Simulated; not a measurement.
Debugging vertical spin-state energies of C2H6F2Ge, SMILES [CH3][GeH2][CH](F)F (the Python package of the program (0.2.0)).

Script `spin_c2h6f2ge.py`:
```python
"""Gap between spin states of C2H6F2Ge at one geometry."""

import dft
from ase import Atoms


def main() -> None:
    atoms = Atoms(["C", "Ge", "C", "F", "F", "H", "H", "H", "H", "H", "H"], positions=[
        [-1.1978, 0.1632, 1.0698],
        [0.5497, -0.2409, 0.4723],
        [0.6339, -0.0576, -1.4734],
        [2.0157, -0.3764, -1.8817],
        [0.3869, 1.2376, -1.8364],
        [-1.9719, -0.4629, 0.5745],
        [-1.4524, 1.2561, 0.7743],
        [-1.2744, 0.1205, 2.1536],
        [0.8827, -1.6818, 0.9181],
        [1.5696, 0.726, 1.1653],
        [-0.0767, -0.7408, -1.9157],
    ])
    system = dft.Crystal.molecule_from_ase(atoms)

    calculation = system.calculation()
    calculation = calculation.basis(gaussian="6-31G*")
    calculation = calculation.functional("cam_b3lyp")
    found = {}
    for unpaired in [0, 2]:
        r = calculation.spin("collinear", total=unpaired).run(outdir="tmp", threads=1).report
        s = unpaired / 2
        found[unpaired] = r["free_energy_ev"]
        print(f"2S+1 = {unpaired + 1}: E = {found[unpaired]:.5f} eV, <S^2> = {abs(r['mean_field']['state']['spin_squared']):.3f} (pure state {s * (s + 1):.2f})")
    lowest = min(found, key=found.get)
    for unpaired, e in found.items():
        print(f"multiplicity {unpaired + 1}: {(e - found[lowest]):.3f} eV above the lowest")


if __name__ == "__main__":
    main()
```

```console
$ python spin_c2h6f2ge.py
Traceback (most recent call last):
  File "spin_c2h6f2ge.py", line 38, in <module>
    main()
    ~~~~^^
  File "spin_c2h6f2ge.py", line 28, in main
    r = calculation.spin("collinear", total=unpaired).run(outdir="tmp", threads=1).report
        ~~~~~~~~~~~~~~~~~~~~~~~~~~~~~~~~~~~~~~~~~~~~~~~~~^^^^^^^^^^^^^^^^^^^^^^^^^
TypeError: Calculation.run() got an unexpected keyword argument 'outdir'
```

What is wrong, and how is it mended?

The fault: run() has no such keyword. The change:

```diff
--- before
+++ after
@@ -27,3 +27,3 @@
     for unpaired in [0, 2]:
-        r = calculation.spin("collinear", total=unpaired).run(outdir="tmp", threads=1).report
+        r = calculation.spin("collinear", total=unpaired).run(threads=1).report
         s = unpaired / 2
```

With that change:

Running `python spin_c2h6f2ge.py` prints:
```text
2S+1 = 1: E = -64115.93063 eV, <S^2> = 0.000 (pure state 0.00)
2S+1 = 3: E = -64108.65545 eV, <S^2> = 2.005 (pure state 2.00)
multiplicity 1: 0.000 eV above the lowest
multiplicity 3: 7.275 eV above the lowest
```

What to keep in mind:
- Total energies depend on the basis set; only differences at equal settings carry meaning.
- The geometry is a force-field or estimated start, not a minimum of this method, and the basis set is short of its limit. All parts are taken at fixed geometry, without zero-point energy.
- Hardware and time: 30 s on 1 thread of Arm Neoverse V1, on a shared host, peak memory 0.47 GiB.
